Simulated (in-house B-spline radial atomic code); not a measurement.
# Cn⁸⁺: binding energies from hole states, part 2 of 2

Wanted: ΔSCF binding energies of Cn⁸⁺.

Calculated with an in-house B-spline radial atomic code; Dirac-Coulomb Hartree-Fock. Wanted: ΔSCF binding energies of Cn⁸⁺.

### Step 5. The 4p1/2 hole

Settings of the run:

```ini
Z = 112
electrons = 103.0
configuration = 1s2 2s2 2p6 3s2 3p6 3d10 4s2 4p-1 4p+4 4d10 4f14 5s2 5p6 5d10 5f14 6s2 6p6 6d4
hamiltonian = dirac
method = hf
spin_polarised = False
nucleus = fermi
rms_radius = 6.071585889341805
mass_number = 285
atomic_mass = 285.177227
speed_of_light = 137.035999084
```

Result record:

```text
status: converged
scf [iteration, energy, orbital gradient]:
  - [1, -47155.3953644, 4.16]
  - [2, -47191.8772255, 0.955]
  - [3, -47204.2095615, 0.235]
  - [4, -47204.9157375, 0.0785]
  - [5, -47204.9768103, 0.0235]
  - [6, -47204.9837366, 0.0108]
  - [7, -47204.9850118, 0.000416]
  - [8, -47204.9850138, 8.85e-05]
  - [9, -47204.985014, 2.39e-06]
  - [10, -47204.985014, 1.94e-07]
energy [hartree]: {"total": -47204.985014, "kinetic": 67227.2881673, "nuclear": -130013.600746, "coulomb": 16243.2109887, "exact_exchange": -661.883424289}
breit [hartree]: {"gaunt": 88.1851, "retardation": -8.924489, "frequency_dependence": -2.573073}
qed [hartree]: {"uehling": -30.93384, "wichmann_kroll": 1.953952}
recoil [hartree]: 0.0442386
orbitals [hartree, bohr; first row names the columns]:
  - ["name", "occ", "eps", "<r>"]
  - ["1s1/2", 2.0, -7079.265, 0.0098224]
  - ["2s1/2", 2.0, -1452.5206, 0.040259]
  - ["2p1/2", 2.0, -1413.3588, 0.03127]
  - ["2p3/2", 4.0, -1014.6872, 0.044618]
  - ["3s1/2", 2.0, -397.92455, 0.10668]
  - ["3p1/2", 2.0, -378.97401, 0.098772]
  - ["3p3/2", 4.0, -282.04849, 0.12235]
  - ["3d3/2", 4.0, -252.97897, 0.1044]
  - ["3d5/2", 6.0, -236.50886, 0.11086]
  - ["4s1/2", 2.0, -119.67169, 0.22877]
  - ["4p1/2", 1.0, -110.91624, 0.22495]
  - ["4p3/2", 4.0, -82.665244, 0.26638]
  - ["4d3/2", 4.0, -68.189243, 0.25797]
  - ["4d5/2", 6.0, -63.896445, 0.26896]
  - ["4f5/2", 6.0, -45.201017, 0.24791]
  - ["4f7/2", 8.0, -43.967396, 0.25305]
  - ["5s1/2", 2.0, -35.738634, 0.45356]
  - ["5p1/2", 2.0, -31.501743, 0.4607]
  - ["5p3/2", 4.0, -23.508198, 0.54172]
  - ["5d3/2", 4.0, -17.294973, 0.57228]
  - ["5d5/2", 6.0, -16.136991, 0.59623]
  - ["5f5/2", 6.0, -8.6491855, 0.67642]
  - ["5f7/2", 8.0, -8.397311, 0.69088]
  - ["6s1/2", 2.0, -10.719238, 0.91405]
  - ["6p1/2", 2.0, -9.0561462, 0.96257]
  - ["6p3/2", 4.0, -7.1334218, 1.1429]
  - ["6d3/2", 1.6, -5.1076377, 1.3272]
  - ["6d5/2", 2.4, -4.921855, 1.3826]
sum_r [bohr^k]: {"-1": 1161.725, "1": 43.44418, "2": 34.30557}
energy_minus_base [hartree]: 107.698651
```

It took 2.5 s on 1 thread, shared host.

### Step 6. The 4p3/2 hole

Settings of the run:

```ini
Z = 112
electrons = 103.0
configuration = 1s2 2s2 2p6 3s2 3p6 3d10 4s2 4p-2 4p+3 4d10 4f14 5s2 5p6 5d10 5f14 6s2 6p6 6d4
hamiltonian = dirac
method = hf
spin_polarised = False
nucleus = fermi
rms_radius = 6.071585889341805
mass_number = 285
atomic_mass = 285.177227
speed_of_light = 137.035999084
```

Result record:

```text
status: converged
scf [iteration, energy, orbital gradient]:
  - [1, -47183.1966637, 3.89]
  - [2, -47219.9296857, 0.947]
  - [3, -47231.9463866, 0.234]
  - [4, -47232.6459799, 0.0784]
  - [5, -47232.7077382, 0.0234]
  - [6, -47232.7146276, 0.0108]
  - [7, -47232.715864, 0.000387]
  - [8, -47232.715866, 9.68e-05]
  - [9, -47232.7158661, 2.56e-06]
  - [10, -47232.7158661, 1.93e-07]
energy [hartree]: {"total": -47232.7158661, "kinetic": 67354.9306224, "nuclear": -130188.611158, "coulomb": 16264.2688091, "exact_exchange": -663.304139619}
breit [hartree]: {"gaunt": 88.45433, "retardation": -8.929269, "frequency_dependence": -2.516627}
qed [hartree]: {"uehling": -30.98306, "wichmann_kroll": 1.957606}
recoil [hartree]: 0.04386382
orbitals [hartree, bohr; first row names the columns]:
  - ["name", "occ", "eps", "<r>"]
  - ["1s1/2", 2.0, -7078.1643, 0.0098228]
  - ["2s1/2", 2.0, -1451.8982, 0.040263]
  - ["2p1/2", 2.0, -1412.8605, 0.031267]
  - ["2p3/2", 4.0, -1014.0614, 0.044625]
  - ["3s1/2", 2.0, -397.46477, 0.10672]
  - ["3p1/2", 2.0, -378.70577, 0.098699]
  - ["3p3/2", 4.0, -281.57402, 0.12251]
  - ["3d3/2", 4.0, -252.59404, 0.10445]
  - ["3d5/2", 6.0, -236.06738, 0.1109]
  - ["4s1/2", 2.0, -119.51797, 0.22878]
  - ["4p1/2", 2.0, -110.5236, 0.22436]
  - ["4p3/2", 3.0, -82.55859, 0.26751]
  - ["4d3/2", 4.0, -68.28409, 0.25799]
  - ["4d5/2", 6.0, -63.593168, 0.26935]
  - ["4f5/2", 6.0, -45.104402, 0.24835]
  - ["4f7/2", 8.0, -43.734935, 0.25356]
  - ["5s1/2", 2.0, -35.703388, 0.45401]
  - ["5p1/2", 2.0, -31.537702, 0.46127]
  - ["5p3/2", 4.0, -23.469438, 0.54152]
  - ["5d3/2", 4.0, -17.303081, 0.57251]
  - ["5d5/2", 6.0, -16.117879, 0.59682]
  - ["5f5/2", 6.0, -8.6440859, 0.67709]
  - ["5f7/2", 8.0, -8.3860535, 0.69186]
  - ["6s1/2", 2.0, -10.715608, 0.91439]
  - ["6p1/2", 2.0, -9.0656069, 0.96216]
  - ["6p3/2", 4.0, -7.1267805, 1.1438]
  - ["6d3/2", 1.6, -5.1088885, 1.3271]
  - ["6d5/2", 2.4, -4.9191199, 1.3835]
sum_r [bohr^k]: {"-1": 1163.289, "1": 43.43797, "2": 34.3319}
energy_minus_base [hartree]: 79.9677985
```

Run time: 2.6 s. Hardware: 1 thread, shared host.

### Step 7. The 4d3/2 hole

Settings of the run:

```ini
Z = 112
electrons = 103.0
configuration = 1s2 2s2 2p6 3s2 3p6 3d10 4s2 4p6 4d-3 4d+6 4f14 5s2 5p6 5d10 5f14 6s2 6p6 6d4
hamiltonian = dirac
method = hf
spin_polarised = False
nucleus = fermi
rms_radius = 6.071585889341805
mass_number = 285
atomic_mass = 285.177227
speed_of_light = 137.035999084
```

Result record:

```text
status: converged
scf [iteration, energy, orbital gradient]:
  - [1, -47197.5047985, 3.91]
  - [2, -47234.1735381, 0.985]
  - [3, -47246.2683783, 0.234]
  - [4, -47246.9699743, 0.0821]
  - [5, -47247.0312926, 0.0233]
  - [6, -47247.0382053, 0.011]
  - [7, -47247.0394577, 0.0004]
  - [8, -47247.0394597, 8.96e-05]
  - [9, -47247.0394598, 2.47e-06]
  - [10, -47247.0394598, 1.92e-07]
energy [hartree]: {"total": -47247.0394598, "kinetic": 67371.6186002, "nuclear": -130215.558633, "coulomb": 16260.9180959, "exact_exchange": -664.017523027}
breit [hartree]: {"gaunt": 88.53459, "retardation": -8.954089, "frequency_dependence": -2.554362}
qed [hartree]: {"uehling": -30.98335, "wichmann_kroll": 1.957719}
recoil [hartree]: 0.04393851
orbitals [hartree, bohr; first row names the columns]:
  - ["name", "occ", "eps", "<r>"]
  - ["1s1/2", 2.0, -7078.0093, 0.009823]
  - ["2s1/2", 2.0, -1451.9973, 0.040264]
  - ["2p1/2", 2.0, -1412.8335, 0.031268]
  - ["2p3/2", 4.0, -1014.226, 0.044623]
  - ["3s1/2", 2.0, -397.6018, 0.1067]
  - ["3p1/2", 2.0, -378.77945, 0.098697]
  - ["3p3/2", 4.0, -281.73738, 0.12239]
  - ["3d3/2", 4.0, -252.60918, 0.10455]
  - ["3d5/2", 6.0, -236.20204, 0.11088]
  - ["4s1/2", 2.0, -119.74485, 0.22881]
  - ["4p1/2", 2.0, -110.34406, 0.22432]
  - ["4p3/2", 4.0, -82.579378, 0.26652]
  - ["4d3/2", 3.0, -68.321296, 0.25899]
  - ["4d5/2", 6.0, -63.796804, 0.26921]
  - ["4f5/2", 6.0, -44.988756, 0.2482]
  - ["4f7/2", 8.0, -43.829096, 0.25347]
  - ["5s1/2", 2.0, -35.724912, 0.45381]
  - ["5p1/2", 2.0, -31.52018, 0.46135]
  - ["5p3/2", 4.0, -23.500017, 0.54198]
  - ["5d3/2", 4.0, -17.274237, 0.57191]
  - ["5d5/2", 6.0, -16.129394, 0.59658]
  - ["5f5/2", 6.0, -8.6396051, 0.67725]
  - ["5f7/2", 8.0, -8.3898569, 0.69156]
  - ["6s1/2", 2.0, -10.718885, 0.91418]
  - ["6p1/2", 2.0, -9.0628228, 0.96228]
  - ["6p3/2", 4.0, -7.1322132, 1.1432]
  - ["6d3/2", 1.6, -5.1041134, 1.3282]
  - ["6d5/2", 2.4, -4.9205972, 1.3831]
sum_r [bohr^k]: {"-1": 1163.529, "1": 43.43795, "2": 34.32388}
energy_minus_base [hartree]: 65.6442047
```

Run time: 2.5 s. Hardware: 1 thread, shared host.

### Step 8. The 4d5/2 hole

Settings of the run:

```ini
Z = 112
electrons = 103.0
configuration = 1s2 2s2 2p6 3s2 3p6 3d10 4s2 4p6 4d-4 4d+5 4f14 5s2 5p6 5d10 5f14 6s2 6p6 6d4
hamiltonian = dirac
method = hf
spin_polarised = False
nucleus = fermi
rms_radius = 6.071585889341805
mass_number = 285
atomic_mass = 285.177227
speed_of_light = 137.035999084
```

Result record:

```text
status: converged
scf [iteration, energy, orbital gradient]:
  - [1, -47202.0172113, 3.92]
  - [2, -47238.7541101, 1.02]
  - [3, -47250.7606863, 0.234]
  - [4, -47251.4603685, 0.0828]
  - [5, -47251.5219607, 0.0234]
  - [6, -47251.5288613, 0.0105]
  - [7, -47251.530097, 0.000393]
  - [8, -47251.5300989, 9.42e-05]
  - [9, -47251.530099, 2.51e-06]
  - [10, -47251.530099, 1.91e-07]
energy [hartree]: {"total": -47251.530099, "kinetic": 67385.5492271, "nuclear": -130238.849999, "coulomb": 16266.0782699, "exact_exchange": -664.307596685}
breit [hartree]: {"gaunt": 88.59457, "retardation": -8.954769, "frequency_dependence": -2.550856}
qed [hartree]: {"uehling": -30.98273, "wichmann_kroll": 1.957684}
recoil [hartree]: 0.04392788
orbitals [hartree, bohr; first row names the columns]:
  - ["name", "occ", "eps", "<r>"]
  - ["1s1/2", 2.0, -7077.7969, 0.009823]
  - ["2s1/2", 2.0, -1451.8265, 0.040264]
  - ["2p1/2", 2.0, -1412.7131, 0.031271]
  - ["2p3/2", 4.0, -1014.0132, 0.044624]
  - ["3s1/2", 2.0, -397.49919, 0.10671]
  - ["3p1/2", 2.0, -378.70669, 0.098698]
  - ["3p3/2", 4.0, -281.62845, 0.12239]
  - ["3d3/2", 4.0, -252.61433, 0.10444]
  - ["3d5/2", 6.0, -236.03817, 0.111]
  - ["4s1/2", 2.0, -119.69667, 0.22884]
  - ["4p1/2", 2.0, -110.5717, 0.2244]
  - ["4p3/2", 4.0, -82.411284, 0.26662]
  - ["4d3/2", 4.0, -68.319411, 0.25799]
  - ["4d5/2", 5.0, -63.733042, 0.27044]
  - ["4f5/2", 6.0, -45.105668, 0.24836]
  - ["4f7/2", 8.0, -43.669082, 0.25354]
  - ["5s1/2", 2.0, -35.715486, 0.45391]
  - ["5p1/2", 2.0, -31.540887, 0.46123]
  - ["5p3/2", 4.0, -23.486923, 0.54218]
  - ["5d3/2", 4.0, -17.304631, 0.5725]
  - ["5d5/2", 6.0, -16.106092, 0.59598]
  - ["5f5/2", 6.0, -8.644073, 0.67711]
  - ["5f7/2", 8.0, -8.3832665, 0.69205]
  - ["6s1/2", 2.0, -10.718137, 0.91426]
  - ["6p1/2", 2.0, -9.0663082, 0.96211]
  - ["6p3/2", 4.0, -7.1301747, 1.1435]
  - ["6d3/2", 1.6, -5.1089986, 1.3271]
  - ["6d5/2", 2.4, -4.9168419, 1.3841]
sum_r [bohr^k]: {"-1": 1163.737, "1": 43.43668, "2": 34.33174}
energy_minus_base [hartree]: 61.1535655
```

It took 2.5 s on 1 thread, shared host.

### Step 9. Binding energies

The summary covers parts 1 to 2.

| hole | ΔSCF (eV) | −ε of the parent (eV) | −ε less ΔSCF (eV) |
| --- | --- | --- | --- |
| 3d3/2 | 6764.05 | 6806.89 | 42.84 |
| 3d5/2 | 6317.30 | 6358.24 | 40.93 |
| 4s | 3181.75 | 3202.52 | 20.77 |
| 4p1/2 | 2930.63 | 2951.92 | 21.29 |
| 4p3/2 | 2176.03 | 2193.80 | 17.76 |
| 4d3/2 | 1786.27 | 1804.79 | 18.52 |
| 4d5/2 | 1664.07 | 1681.70 | 17.62 |

What this shows: Relaxation of the remaining electrons brings each binding energy under −ε, by 42.8 eV for 3d3/2 and 17.62 eV for 4d5/2. The spin-orbit splitting of the 3d hole is 446.74 eV. Two partly filled shells share a symmetry and can mix in the average, which may lower the energy, in these hole states: 3d3/2; 3d5/2; 4d3/2; 4d5/2. Values are for the free ion, measured from the vacuum level.
